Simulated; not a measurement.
# CH3Cl3Sn: geometry at several levels, part 2 of 2

The task, for CH3Cl3Sn: geometry at several levels.

Gaussian bases.

## 4. Relaxation, B3LYP-D4/def2-TZVPP

input.yaml reads:

```yaml
crystal:
  periodic: [false, false, false]
  atoms:
    - { symbol: C, position_ang: [-2.39515298, -0.35040607, 0.08558485] }
    - { symbol: Sn, position_ang: [-0.2703798, -0.03646914, 0.01010819] }
    - { symbol: Cl, position_ang: [0.75512213, -1.38261503, -1.63325274] }
    - { symbol: Cl, position_ang: [0.26312428, 2.20526299, -0.49534792] }
    - { symbol: Cl, position_ang: [0.75962367, -0.54928547, 2.06942756] }
    - { symbol: H, position_ang: [-2.58146921, -1.3584633, 0.49927199] }
    - { symbol: H, position_ang: [-2.83005575, 0.42961392, 0.73713811] }
    - { symbol: H, position_ang: [-2.78839233, -0.2677079, -0.94423003] }
basis:
  gaussian: { orbitals: def2-TZVPP }
hamiltonian:
  xc: { name: B3LYP }
  dispersion: d4
relax:
  f_tol: 0.002
  max_steps: 150
```

On the command line:

```console
dft run input.yaml --threads 4 --pin off --max-ram 10240MiB --backend cpu --events-out ev --progress --plain --runs-dir out
```

Standard output:

```text
Warning: RAYON_NUM_THREADS=4 ignored (pool sized by the plan → 4); use --threads N
The last accepted step is kept in <dir> (removed where the run ends without a failure and the disk answers)
Engine: dft, x86_64-unknown-linux-gnu
Functional definition: B3LYP
  parameter a0 = 0.2
  parameter ax = 0.72
  parameter ac = 0.81
  exchange = (1 - a0 - ax)*slater_x + ax*b88_x + a0*exact_x
  correlation = (1 - ac)*vwn_rpa_c + ac*lyp_c
1728 factors; their error is unknown
mean field evaluation 1: about -44486.7171 eV, gradient 5.7e1 eV
mean field evaluation 2: about -44479.4605 eV, gradient 7.3e1 eV
mean field evaluation 4: about -44494.1924 eV, gradient 3.7e0 eV
mean field evaluation 8: about -44494.3397 eV, gradient 3.4e-1 eV
mean field evaluation 16: about -44494.3398 eV, gradient 3.9e-5 eV
mean field -44494.33980387 eV, -1635.1368284455 hartree, gradient 3.9e-5 eV, S^2 0.000000; 0 other end points of the search recorded, 0 dependent functions left out
the calculation of the forces begins
reference -44494.34011015 eV, -1635.1368397012 hartree; 41, 41 occupied and 208, 208 virtual orbitals, 1728 factors
relax step   1: F+E_penalty+E_count = -44494.76546720 eV  Δ(F+E_penalty+E_count) = +0.000e0 eV  max|allowed force component| = 5.814e-1 eV/Å  Δτ_max = 0.0000 Å  (29 SCF iters, accepted)
these checks for a lower state are left out or cut short: starts, cluster_reference, orbital_swaps, neighbouring_geometries, increment
1728 factors; their error is unknown
mean field -44494.36509016 eV, -1635.1377576997 hartree, gradient 2.3e-5 eV, S^2 0.000000; 0 other end points of the search recorded, 0 dependent functions left out
the calculation of the forces begins
reference -44494.36539407 eV, -1635.1377688679 hartree; 41, 41 occupied and 208, 208 virtual orbitals, 1728 factors
relax step   2: F+E_penalty+E_count = -44494.79832668 eV  Δ(F+E_penalty+E_count) = -3.286e-2 eV  max|allowed force component| = 1.664e-1 eV/Å  Δτ_max = 0.0409 Å  (31 SCF iters, accepted)
these checks for a lower state are left out or cut short: starts, cluster_reference, orbital_swaps, neighbouring_geometries, increment
1728 factors; their error is unknown
mean field -44494.36954035 eV, -1635.1379212410 hartree, gradient 2.3e-5 eV, S^2 0.000000; 0 other end points of the search recorded, 0 dependent functions left out
the calculation of the forces begins
reference -44494.36984444 eV, -1635.1379324162 hartree; 41, 41 occupied and 208, 208 virtual orbitals, 1728 factors
relax step   3: F+E_penalty+E_count = -44494.80120167 eV  Δ(F+E_penalty+E_count) = -2.875e-3 eV  max|allowed force component| = 2.939e-2 eV/Å  Δτ_max = 0.0144 Å  (32 SCF iters, accepted)
these checks for a lower state are left out or cut short: starts, cluster_reference, orbital_swaps, neighbouring_geometries, increment
1728 factors; their error is unknown
mean field evaluation 32: about -44494.2433 eV, gradient 6.8e-1 eV
mean field -44494.36984992 eV, -1635.1379326175 hartree, gradient 2.3e-5 eV, S^2 0.000000; 0 other end points of the search recorded, 0 dependent functions left out
the calculation of the forces begins
reference -44494.37015400 eV, -1635.1379437921 hartree; 41, 41 occupied and 208, 208 virtual orbitals, 1728 factors
relax step   4: F+E_penalty+E_count = -44494.80134404 eV  Δ(F+E_penalty+E_count) = -1.424e-4 eV  max|allowed force component| = 1.437e-2 eV/Å  Δτ_max = 0.0126 Å  (32 SCF iters, accepted)
these checks for a lower state are left out or cut short: starts, cluster_reference, orbital_swaps, neighbouring_geometries, increment
1728 factors; their error is unknown
mean field -44494.36998914 eV, -1635.1379377336 hartree, gradient 2.3e-5 eV, S^2 0.000000; 0 other end points of the search recorded, 0 dependent functions left out
the calculation of the forces begins
reference -44494.37029318 eV, -1635.1379489070 hartree; 41, 41 occupied and 208, 208 virtual orbitals, 1728 factors
relax step   5: F+E_penalty+E_count = -44494.80158741 eV  Δ(F+E_penalty+E_count) = -2.434e-4 eV  max|allowed force component| = 1.130e-2 eV/Å  Δτ_max = 0.0211 Å  (31 SCF iters, accepted)
these checks for a lower state are left out or cut short: starts, cluster_reference, orbital_swaps, neighbouring_geometries, increment
1728 factors; their error is unknown
mean field -44494.37003492 eV, -1635.1379394160 hartree, gradient 2.3e-5 eV, S^2 0.000000; 0 other end points of the search recorded, 0 dependent functions left out
the calculation of the forces begins
reference -44494.37033892 eV, -1635.1379505880 hartree; 41, 41 occupied and 208, 208 virtual orbitals, 1728 factors
relax step   6: F+E_penalty+E_count = -44494.80169031 eV  Δ(F+E_penalty+E_count) = -1.029e-4 eV  max|allowed force component| = 3.737e-2 eV/Å  Δτ_max = 0.0428 Å  (31 SCF iters, accepted)
these checks for a lower state are left out or cut short: starts, cluster_reference, orbital_swaps, neighbouring_geometries, increment
1728 factors; their error is unknown
mean field -44494.37013062 eV, -1635.1379429330 hartree, gradient 2.3e-5 eV, S^2 0.000000; 0 other end points of the search recorded, 0 dependent functions left out
the calculation of the forces begins
reference -44494.37043462 eV, -1635.1379541046 hartree; 41, 41 occupied and 208, 208 virtual orbitals, 1728 factors
relax step   7: F+E_penalty+E_count = -44494.80173162 eV  Δ(F+E_penalty+E_count) = -4.130e-5 eV  max|allowed force component| = 3.919e-2 eV/Å  Δτ_max = 0.0180 Å  (31 SCF iters, accepted)
these checks for a lower state are left out or cut short: starts, cluster_reference, orbital_swaps, neighbouring_geometries, increment
1728 factors; their error is unknown
mean field evaluation 64: about -44494.3704 eV, gradient 3.6e-3 eV
mean field -44494.37035130 eV, -1635.1379510428 hartree, gradient 2.3e-5 eV, S^2 0.000000; 0 other end points of the search recorded, 0 dependent functions left out
the calculation of the forces begins
reference -44494.37065528 eV, -1635.1379622140 hartree; 41, 41 occupied and 208, 208 virtual orbitals, 1728 factors
relax step   8: F+E_penalty+E_count = -44494.80188095 eV  Δ(F+E_penalty+E_count) = -1.493e-4 eV  max|allowed force component| = 1.490e-2 eV/Å  Δτ_max = 0.0042 Å  (32 SCF iters, accepted)
these checks for a lower state are left out or cut short: starts, cluster_reference, orbital_swaps, neighbouring_geometries, increment
1728 factors; their error is unknown
mean field -44494.37033192 eV, -1635.1379503308 hartree, gradient 2.3e-5 eV, S^2 0.000000; 0 other end points of the search recorded, 0 dependent functions left out
the calculation of the forces begins
reference -44494.37063588 eV, -1635.1379615008 hartree; 41, 41 occupied and 208, 208 virtual orbitals, 1728 factors
relax step   9: F+E_penalty+E_count = -44494.80192612 eV  Δ(F+E_penalty+E_count) = -4.517e-5 eV  max|allowed force component| = 1.939e-3 eV/Å  Δτ_max = 0.0076 Å  (32 SCF iters, accepted)
these checks for a lower state are left out or cut short: starts, cluster_reference, orbital_swaps, neighbouring_geometries, increment
1728 factors; their error is unknown
mean field -44494.37033367 eV, -1635.1379503951 hartree, gradient 2.3e-5 eV, S^2 0.000000; 0 other end points of the search recorded, 0 dependent functions left out
the calculation of the forces begins
reference -44494.37063761 eV, -1635.1379615646 hartree; 41, 41 occupied and 208, 208 virtual orbitals, 1728 factors
relax step  10: F+E_penalty+E_count = -44494.80195567 eV  Δ(F+E_penalty+E_count) = -2.955e-5 eV  max|allowed force component| = 9.602e-3 eV/Å  Δτ_max = 0.0147 Å  (31 SCF iters, accepted)
these checks for a lower state are left out or cut short: starts, cluster_reference, orbital_swaps, neighbouring_geometries, increment
1728 factors; their error is unknown
mean field -44494.37034146 eV, -1635.1379506813 hartree, gradient 2.3e-5 eV, S^2 0.000000; 0 other end points of the search recorded, 0 dependent functions left out
the calculation of the forces begins
reference -44494.37064540 eV, -1635.1379618507 hartree; 41, 41 occupied and 208, 208 virtual orbitals, 1728 factors
relax step  11: F+E_penalty+E_count = -44494.80196686 eV  Δ(F+E_penalty+E_count) = -1.119e-5 eV  max|allowed force component| = 1.700e-2 eV/Å  Δτ_max = 0.0132 Å  (31 SCF iters, accepted)
these checks for a lower state are left out or cut short: starts, cluster_reference, orbital_swaps, neighbouring_geometries, increment
1728 factors; their error is unknown
mean field -44494.37035125 eV, -1635.1379510408 hartree, gradient 2.3e-5 eV, S^2 0.000000; 0 other end points of the search recorded, 0 dependent functions left out
the calculation of the forces begins
reference -44494.37065518 eV, -1635.1379622102 hartree; 41, 41 occupied and 208, 208 virtual orbitals, 1728 factors
relax step  12: F+E_penalty+E_count = -44494.80197046 eV  Δ(F+E_penalty+E_count) = -3.591e-6 eV  max|allowed force component| = 1.356e-2 eV/Å  Δτ_max = 0.0023 Å  (33 SCF iters, accepted)
these checks for a lower state are left out or cut short: starts, cluster_reference, orbital_swaps, neighbouring_geometries, increment
1728 factors; their error is unknown
mean field evaluation 96: about -44494.2447 eV, gradient 2.6e-4 eV
mean field -44494.37037282 eV, -1635.1379518337 hartree, gradient 2.3e-5 eV, S^2 0.000000; 0 other end points of the search recorded, 0 dependent functions left out
the calculation of the forces begins
reference -44494.37067675 eV, -1635.1379630028 hartree; 41, 41 occupied and 208, 208 virtual orbitals, 1728 factors
relax step  13: F+E_penalty+E_count = -44494.80197458 eV  Δ(F+E_penalty+E_count) = -4.125e-6 eV  max|allowed force component| = 1.867e-3 eV/Å  Δτ_max = 0.0048 Å  (32 SCF iters, accepted)
1728 factors; their error is unknown
mean field -44494.37037282 eV, -1635.1379518337 hartree, gradient 2.3e-5 eV, S^2 0.000000; 1 other end points of the search recorded, 0 dependent functions left out
the calculation of the forces begins
reference -44494.37067675 eV, -1635.1379630028 hartree; 41, 41 occupied and 208, 208 virtual orbitals, 1728 factors
Total energy: -44494.80227851 eV, -1635.1538240749 hartree
Atom 0 at    -2.388544    -0.348432     0.084995 Å, force    -0.000520     0.000385     0.000128 eV/Å
Atom 1 at    -0.278497    -0.037513     0.011060 Å, force     0.001867     0.000815    -0.000199 eV/Å
Atom 2 at     0.751161    -1.414005    -1.564375 Å, force    -0.000404     0.000094     0.001158 eV/Å
Atom 3 at     0.260491     2.159144    -0.555563 Å, force    -0.000752    -0.000607     0.000135 eV/Å
Atom 4 at     0.739944    -0.475747     2.062314 Å, force    -0.000407    -0.000488    -0.001060 eV/Å
Atom 5 at    -2.569593    -1.385552     0.353241 Å, force     0.000233    -0.000103    -0.000043 eV/Å
Atom 6 at    -2.803981     0.320266     0.833741 Å, force     0.000018    -0.000057    -0.000042 eV/Å
Atom 7 at    -2.798561    -0.128232    -0.896713 Å, force    -0.000034    -0.000039    -0.000078 eV/Å
Dipole moment:    -0.712355    -0.105164     0.025007 e Å
```

Run time: 96 s. Hardware: 4 threads of Intel Xeon at 2.70GHz, shared host; peak memory 0.92 GiB.

Step by step:

```csv
step,energy from step 1 (eV),largest force component (eV/Å)
1,0.0000,0.5814
2,-0.0329,0.1664
3,-0.0357,0.0294
4,-0.0359,0.0144
5,-0.0361,0.0113
6,-0.0362,0.0374
7,-0.0363,0.0392
8,-0.0364,0.0149
9,-0.0365,0.0019
10,-0.0365,0.0096
11,-0.0365,0.0170
12,-0.0365,0.0136
13,-0.0365,0.0019
```

Step 1 is the start.

Before: Bond lengths: C1–Sn2 2.149 Å, Sn2–Cl3 2.359 Å, Sn2–Cl4 2.359 Å, Sn2–Cl5 2.359 Å, C1–H6 1.105 Å, C1–H7 1.105 Å, C1–H8 1.105 Å. Angles: C1–Sn2–Cl3 111.8°, C1–Sn2–Cl4 111.7°, C1–Sn2–Cl5 111.7°, Cl3–Sn2–Cl4 107.1°, Cl3–Sn2–Cl5 107.1°, Cl4–Sn2–Cl5 107.1°, Sn2–C1–H6 108.2°, Sn2–C1–H7 107.9°, Sn2–C1–H8 107.9°, H6–C1–H7 110.9°, H6–C1–H8 110.9°, H7–C1–H8 110.9°.

After: Bond lengths: C1–Sn2 2.134 Å, Sn2–Cl3 2.332 Å, Sn2–Cl4 2.332 Å, Sn2–Cl5 2.332 Å, C1–H6 1.086 Å, C1–H7 1.086 Å, C1–H8 1.086 Å. Angles: C1–Sn2–Cl3 112.0°, C1–Sn2–Cl4 112.0°, C1–Sn2–Cl5 112.0°, Cl3–Sn2–Cl4 106.9°, Cl3–Sn2–Cl5 106.9°, Cl4–Sn2–Cl5 106.9°, Sn2–C1–H6 108.2°, Sn2–C1–H7 108.2°, Sn2–C1–H8 108.2°, H6–C1–H7 110.7°, H6–C1–H8 110.7°, H7–C1–H8 110.7°.

## 5. The levels compared

| level | C1–Sn2 (Å) | Sn2–Cl3 (Å) | Sn2–Cl4 (Å) | rotational constants (MHz) | dipole (D) | CPU time |
| --- | --- | --- | --- | --- | --- | --- |
| r2SCAN-D4/def2-TZVPP | 2.1196 | 2.3165 | 2.3165 | 1327.6, 1327.5, 1037.1 | 3.43 | 4.5 min |
| B3LYP-D4/def2-TZVPP | 2.1341 | 2.3317 | 2.3317 | 1310.9, 1310.3, 1023.5 | 3.46 | 5.8 min |

Constants are for the commonest isotopes at the equilibrium geometry; times are CPU times of the relaxations.

## 6. Results

The summary covers parts 1 to 2.

| quantity | value |
| --- | --- |
| C1–Sn2 at B3LYP-D4/def2-TZVPP | 2.134 Å |
| Sn2–Cl3 at B3LYP-D4/def2-TZVPP | 2.332 Å |
| Sn2–Cl4 at B3LYP-D4/def2-TZVPP | 2.332 Å |

**Reading.** The C–Sn distance spreads over 0.015 Å, from r2SCAN-D4/def2-TZVPP (shortest) to B3LYP-D4/def2-TZVPP. Heavy atoms carry effective core potentials in def2 sets, and spin-orbit coupling is left out.
